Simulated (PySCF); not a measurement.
# SiHF₃: core binding energies at several levels of theory, part 2 of 2

PySCF 2.14.0. Atoms count from 0.

**8. Core holes by ΔSCF: SCAN, X2C**

The job: settings as JSON, then the geometry in Å.

```
{"job": {"kind": "xps", "basis": "pcX-1"}, "charge": 0, "multiplicity": 1}
F     -0.131182     1.414772    -0.502896
Si     0.179740    -0.027689     0.112549
F     -0.653304    -1.110981    -0.717306
F      1.734744    -0.329817    -0.102254
H     -0.169754    -0.075885     1.535441
```

Method: delta-SCF UKS SCAN, pcX-1 on the ionised atom, pcseg-1 elsewhere, spin-free X2C.

Log:

```text
ground state, core basis on atom 0 (F), 75 functions
  cycle   1  E = -590.35625199  |g| = 8.65e-01
  cycle   2  E = -590.11588745  |g| = 1.54e+00
  cycle   3  E = -590.46986237  |g| = 3.16e-02
  cycle   4  E = -590.47004619  |g| = 1.72e-02
  cycle   5  E = -590.47007384  |g| = 1.07e-02
  cycle   6  E = -590.47009278  |g| = 2.44e-03
  cycle   7  E = -590.47009319  |g| = 2.66e-04
  E(ground) = -590.48980264 Eh
hole in F 1s of atom 0
  cycle   1  E = -564.10061980  |g| = 2.57e+00
  cycle   2  E = -564.10467799  |g| = 2.05e+00
  cycle   3  E = -564.92279904  |g| = 3.57e-01
  cycle   4  E = -564.92515639  |g| = 3.21e-01
  cycle   5  E = -564.95841423  |g| = 2.44e-02
  cycle   6  E = -564.95861262  |g| = 3.54e-03
  cycle   7  E = -564.95861764  |g| = 1.03e-03
  cycle   8  E = -564.95861832  |g| = 9.60e-04
  cycle   9  E = -564.95861764  |g| = 1.80e-04
  E(ion) = -564.98503652 Eh   <S^2> = 0.7560   hole on atom = 1.000   binding energy = 694.020 eV
ground state, core basis on atom 1 (Si), 87 functions
  cycle   1  E = -590.58019648  |g| = 1.91e-01
  cycle   2  E = -590.57995901  |g| = 7.42e-02
  cycle   3  E = -590.57972608  |g| = 7.64e-02
  cycle   4  E = -590.58061592  |g| = 1.22e-02
  cycle   5  E = -590.58063265  |g| = 5.48e-04
  cycle   6  E = -590.58063371  |g| = 1.39e-04
  E(ground) = -590.55457391 Eh
hole in Si 1s of atom 1
  cycle   1  E = -521.52734722  |g| = 4.34e+00
  cycle   2  E = -521.80116743  |g| = 2.07e+00
  cycle   3  E = -522.08994940  |g| = 1.11e+00
  cycle   4  E = -522.50353029  |g| = 3.01e-01
  cycle   5  E = -522.52890222  |g| = 4.73e-02
  cycle   6  E = -522.52980908  |g| = 1.07e-02
  cycle   7  E = -522.52983927  |g| = 6.15e-03
  cycle   8  E = -522.52985017  |g| = 2.44e-03
  cycle   9  E = -522.52985296  |g| = 2.64e-04
  E(ion) = -522.51573038 Eh   <S^2> = 0.7519   hole on atom = 1.000   binding energy = 1851.431 eV
hole in Si 2p of atom 1
  cycle   1  E = -586.19539476  |g| = 1.22e+00
  cycle   2  E = -586.15969393  |g| = 1.07e+00
  cycle   3  E = -586.38972136  |g| = 5.05e-01
  cycle   4  E = -586.47349547  |g| = 6.26e-02
  cycle   5  E = -586.47452371  |g| = 1.79e-02
  cycle   6  E = -586.47464977  |g| = 4.62e-03
  cycle   7  E = -586.47464728  |g| = 5.56e-03
  cycle   8  E = -586.47465833  |g| = 2.92e-04
  E(ion) = -586.46189491 Eh   <S^2> = 0.7514   hole on atom = 1.003   binding energy = 111.367 eV
  2p3/2 = 111.216 eV   2p1/2 = 111.843 eV
```

It took 3.7 s on 1 thread of Arm Neoverse V2, shared host; peak memory 0.38 GiB.

The holes in one table. −ε is the ground-state orbital energy:

| hole | stands for | environment | ΔSCF (eV; 2p as the shell's mean) | −ε (eV) | ⟨S²⟩ |
| --- | --- | --- | --- | --- | --- |
| F1s on F0 | F0, F2, F3 | fluorine bonded to Si | 694.02 | 667.0 | 0.756 |
| Si1s on Si1 | Si1 | silicon bonded to 3 F, H | 1851.43 | 1796.9 | 0.752 |
| Si2p on Si1 | Si1 | silicon bonded to 3 F, H | 111.43 | 99.5 | 0.751 |

Each hole run stands for the others of its class of like atoms.

With the spin-orbit splitting: Si1 2p3/2 111.22, 2p1/2 111.84 eV. The table gives each 2p level as the mean over the whole 2p shell (two parts 2p3/2, one part 2p1/2), which differs a little from the single hole in the log.

**9. Core-electron binding energies: SCAN, X2C**

Same as in step 8 but for these lines:

```diff
@@ -1,2 +1,2 @@
-{"job": {"kind": "xps", "basis": "pcX-1"}, "charge": 0, "multiplicity": 1}
+{"job": {"kind": "xps", "basis": "def2-TZVP"}, "charge": 0, "multiplicity": 1}
 F     -0.131182     1.414772    -0.502896
```

With the program's defaults for keys left out, this is: delta-SCF UKS SCAN, def2-TZVP on the ionised atom, pcseg-1 elsewhere, spin-free X2C.

Log:

```text
ground state, core basis on atom 0 (F), 82 functions
  cycle   1  E = -590.41961041  |g| = 8.59e-01
  cycle   2  E = -590.16178408  |g| = 1.57e+00
  cycle   3  E = -590.53360119  |g| = 4.68e-02
  cycle   4  E = -590.53371244  |g| = 4.62e-02
  cycle   5  E = -590.53401832  |g| = 6.65e-03
  cycle   6  E = -590.53402493  |g| = 1.27e-03
  cycle   7  E = -590.53402557  |g| = 2.21e-04
  E(ground) = -590.55323933 Eh
hole in F 1s of atom 0
  cycle   1  E = -564.15384450  |g| = 2.45e+00
  cycle   2  E = -564.19795016  |g| = 1.80e+00
  cycle   3  E = -564.95638378  |g| = 3.92e-01
  cycle   4  E = -564.97031926  |g| = 3.14e-01
  cycle   5  E = -565.00200939  |g| = 2.87e-02
  cycle   6  E = -565.00228058  |g| = 2.48e-03
  cycle   7  E = -565.00228243  |g| = 8.49e-04
  cycle   8  E = -565.00228277  |g| = 7.55e-04
  cycle   9  E = -565.00228314  |g| = 1.68e-04
  E(ion) = -565.02874145 Eh   <S^2> = 0.7558   hole on atom = 1.000   binding energy = 694.557 eV
ground state, core basis on atom 1 (Si), 84 functions
  cycle   1  E = -590.54414743  |g| = 1.60e-01
  cycle   2  E = -590.53738788  |g| = 2.62e-01
  cycle   3  E = -590.54793854  |g| = 1.79e-02
  cycle   4  E = -590.54798288  |g| = 3.49e-03
  cycle   5  E = -590.54798544  |g| = 2.42e-03
  cycle   6  E = -590.54798393  |g| = 1.59e-04
  E(ground) = -590.52253494 Eh
hole in Si 1s of atom 1
  cycle   1  E = -521.47989399  |g| = 2.95e+00
  cycle   2  E = -521.66721103  |g| = 1.73e+00
  cycle   3  E = -521.97190768  |g| = 1.04e+00
  cycle   4  E = -522.35685436  |g| = 1.56e-01
  cycle   5  E = -522.36409484  |g| = 3.88e-02
  cycle   6  E = -522.36475476  |g| = 8.83e-03
  cycle   7  E = -522.36477094  |g| = 5.85e-03
  cycle   8  E = -522.36478184  |g| = 1.29e-03
  cycle   9  E = -522.36478254  |g| = 2.20e-04
  E(ion) = -522.35107947 Eh   <S^2> = 0.7516   hole on atom = 1.000   binding energy = 1855.040 eV
hole in Si 2p of atom 1
  cycle   1  E = -586.16767517  |g| = 1.18e+00
  cycle   2  E = -586.10592855  |g| = 1.05e+00
  cycle   3  E = -586.34426547  |g| = 5.51e-01
  cycle   4  E = -586.44399445  |g| = 5.62e-02
  cycle   5  E = -586.44495877  |g| = 1.63e-02
  cycle   6  E = -586.44506027  |g| = 4.70e-03
  cycle   7  E = -586.44506248  |g| = 4.53e-03
  cycle   8  E = -586.44506758  |g| = 3.65e-04
  E(ion) = -586.43425474 Eh   <S^2> = 0.7514   hole on atom = 1.003   binding energy = 111.248 eV
  2p3/2 = 111.097 eV   2p1/2 = 111.713 eV
```

Run time: 4.2 s. Hardware: 1 thread of Arm Neoverse V2, shared host; peak memory 0.38 GiB.

The holes in one table. −ε is the ground-state orbital energy:

```csv
hole,stands for,environment,ΔSCF (eV; 2p as the shell's mean),−ε (eV),⟨S²⟩
F1s on F0,"F0, F2, F3",fluorine bonded to Si,694.56,667.5,0.756
Si1s on Si1,Si1,"silicon bonded to 3 F, H",1855.04,1797.7,0.752
Si2p on Si1,Si1,"silicon bonded to 3 F, H",111.30,99.3,0.751
```

Each hole run stands for the others of its class of like atoms.

With the spin-orbit splitting: Si1 2p3/2 111.10, 2p1/2 111.71 eV. The table gives each 2p level as the mean over the whole 2p shell (two parts 2p3/2, one part 2p1/2), which differs a little from the single hole in the log.

**10. X-ray photoelectron lines: SCAN, non-relativistic**

Same as in step 9 but for these lines:

```diff
@@ -1,2 +1,2 @@
-{"job": {"kind": "xps", "basis": "def2-TZVP"}, "charge": 0, "multiplicity": 1}
+{"job": {"kind": "xps", "x2c": false}, "charge": 0, "multiplicity": 1}
 F     -0.131182     1.414772    -0.502896
```

Level: delta-SCF UKS SCAN, pcX-2 on the ionised atom, pcseg-1 elsewhere, non-relativistic.

Log:

```text
ground state, core basis on atom 0 (F), 96 functions
  cycle   1  E = -589.62370958  |g| = 8.56e-01
  cycle   2  E = -589.37384472  |g| = 1.56e+00
  cycle   3  E = -589.73542801  |g| = 4.84e-02
  cycle   4  E = -589.73551497  |g| = 4.90e-02
  cycle   5  E = -589.73584093  |g| = 8.12e-03
  cycle   6  E = -589.73585034  |g| = 1.94e-03
  cycle   7  E = -589.73585082  |g| = 2.67e-04
  E(ground) = -589.75532913 Eh
hole in F 1s of atom 0
  cycle   1  E = -563.38235998  |g| = 2.57e+00
  cycle   2  E = -563.39856935  |g| = 2.08e+00
  cycle   3  E = -564.22399978  |g| = 3.47e-01
  cycle   4  E = -564.22283076  |g| = 3.22e-01
  cycle   5  E = -564.25609742  |g| = 2.52e-02
  cycle   6  E = -564.25630624  |g| = 4.86e-03
  cycle   7  E = -564.25631471  |g| = 1.02e-03
  cycle   8  E = -564.25631663  |g| = 1.06e-03
  cycle   9  E = -564.25631710  |g| = 2.27e-04
  E(ion) = -564.28260990 Eh   <S^2> = 0.7564   hole on atom = 1.000   binding energy = 693.148 eV
ground state, core basis on atom 1 (Si), 107 functions
  cycle   1  E = -589.75949250  |g| = 1.23e-01
  cycle   2  E = -589.75591981  |g| = 1.97e-01
  cycle   3  E = -589.76185628  |g| = 1.55e-02
  cycle   4  E = -589.76189299  |g| = 4.42e-03
  cycle   5  E = -589.76189398  |g| = 2.73e-03
  cycle   6  E = -589.76189506  |g| = 2.31e-04
  E(ground) = -589.73709604 Eh
hole in Si 1s of atom 1
  cycle   1  E = -520.88538980  |g| = 4.32e+00
  cycle   2  E = -521.09075332  |g| = 2.14e+00
  cycle   3  E = -521.39448181  |g| = 1.17e+00
  cycle   4  E = -521.85641632  |g| = 3.13e-01
  cycle   5  E = -521.88330701  |g| = 5.21e-02
  cycle   6  E = -521.88436980  |g| = 1.21e-02
  cycle   7  E = -521.88440903  |g| = 6.23e-03
  cycle   8  E = -521.88441908  |g| = 3.08e-03
  cycle   9  E = -521.88442181  |g| = 3.81e-04
  E(ion) = -521.87025377 Eh   <S^2> = 0.7520   hole on atom = 1.000   binding energy = 1846.751 eV
hole in Si 2p of atom 1
  cycle   1  E = -585.38842459  |g| = 1.22e+00
  cycle   2  E = -585.31698291  |g| = 1.12e+00
  cycle   3  E = -585.57873243  |g| = 5.29e-01
  cycle   4  E = -585.66896222  |g| = 6.94e-02
  cycle   5  E = -585.67016259  |g| = 1.86e-02
  cycle   6  E = -585.67029699  |g| = 4.55e-03
  cycle   7  E = -585.67029462  |g| = 5.13e-03
  cycle   8  E = -585.67030363  |g| = 4.15e-04
  E(ion) = -585.65919088 Eh   <S^2> = 0.7515   hole on atom = 1.003   binding energy = 110.965 eV
  2p3/2 = 110.808 eV   2p1/2 = 111.429 eV
```

Wall time 4.8 s (1 thread of Arm Neoverse V2, shared host); peak memory 0.38 GiB.

The holes in one table. −ε is the ground-state orbital energy:

| hole | stands for | environment | ΔSCF (eV; 2p as the shell's mean) | −ε (eV) | ⟨S²⟩ |
| --- | --- | --- | --- | --- | --- |
| F1s on F0 | F0, F2, F3 | fluorine bonded to Si | 693.15 | 666.8 | 0.756 |
| Si1s on Si1 | Si1 | silicon bonded to 3 F, H | 1846.75 | 1792.4 | 0.752 |
| Si2p on Si1 | Si1 | silicon bonded to 3 F, H | 111.01 | 99.2 | 0.751 |

Each hole run stands for the others of its class of like atoms.

With the spin-orbit splitting: Si1 2p3/2 110.81, 2p1/2 111.43 eV. The table gives each 2p level as the mean over the whole 2p shell (two parts 2p3/2, one part 2p1/2), which differs a little from the single hole in the log.

**11. Results**

This closing draws on all 2 parts.

```
                                           quantity                 value
                                        point group                   C3v
               rotational constants (main isotopes)  6.92, 6.91, 3.98 GHz
                   F1s binding energies, SCAN/pcX-2          F0 693.79 eV
                  Si1s binding energies, SCAN/pcX-2        Si1 1851.09 eV
                  Si2p binding energies, SCAN/pcX-2         Si1 110.96 eV
                  F1s binding energies, B3LYP/pcX-2          F0 693.49 eV
                 Si1s binding energies, B3LYP/pcX-2        Si1 1849.81 eV
                 Si2p binding energies, B3LYP/pcX-2         Si1 111.01 eV
                   F1s binding energies, PBE0/pcX-2          F0 692.87 eV
                  Si1s binding energies, PBE0/pcX-2        Si1 1848.94 eV
                  Si2p binding energies, PBE0/pcX-2         Si1 110.65 eV
                    F1s binding energies, PBE/pcX-2          F0 692.54 eV
                   Si1s binding energies, PBE/pcX-2        Si1 1847.48 eV
                   Si2p binding energies, PBE/pcX-2         Si1 110.06 eV
                     F1s binding energies, HF/pcX-2          F0 693.15 eV
                    Si1s binding energies, HF/pcX-2        Si1 1852.65 eV
                    Si2p binding energies, HF/pcX-2         Si1 111.00 eV
                   F1s binding energies, SCAN/pcX-1          F0 694.02 eV
                  Si1s binding energies, SCAN/pcX-1        Si1 1851.43 eV
                  Si2p binding energies, SCAN/pcX-1         Si1 111.43 eV
               F1s binding energies, SCAN/def2-TZVP          F0 694.56 eV
              Si1s binding energies, SCAN/def2-TZVP        Si1 1855.04 eV
              Si2p binding energies, SCAN/def2-TZVP         Si1 111.30 eV
 F1s binding energies, SCAN/pcX-2, non-relativistic          F0 693.15 eV
Si1s binding energies, SCAN/pcX-2, non-relativistic        Si1 1846.75 eV
Si2p binding energies, SCAN/pcX-2, non-relativistic         Si1 111.01 eV
```

In words: The optimisation took 9 steps and gained 0.114 eV; among the close pairs (by a distance rule), Si1–H4 changed most, from 1.419 to 1.466 Å.
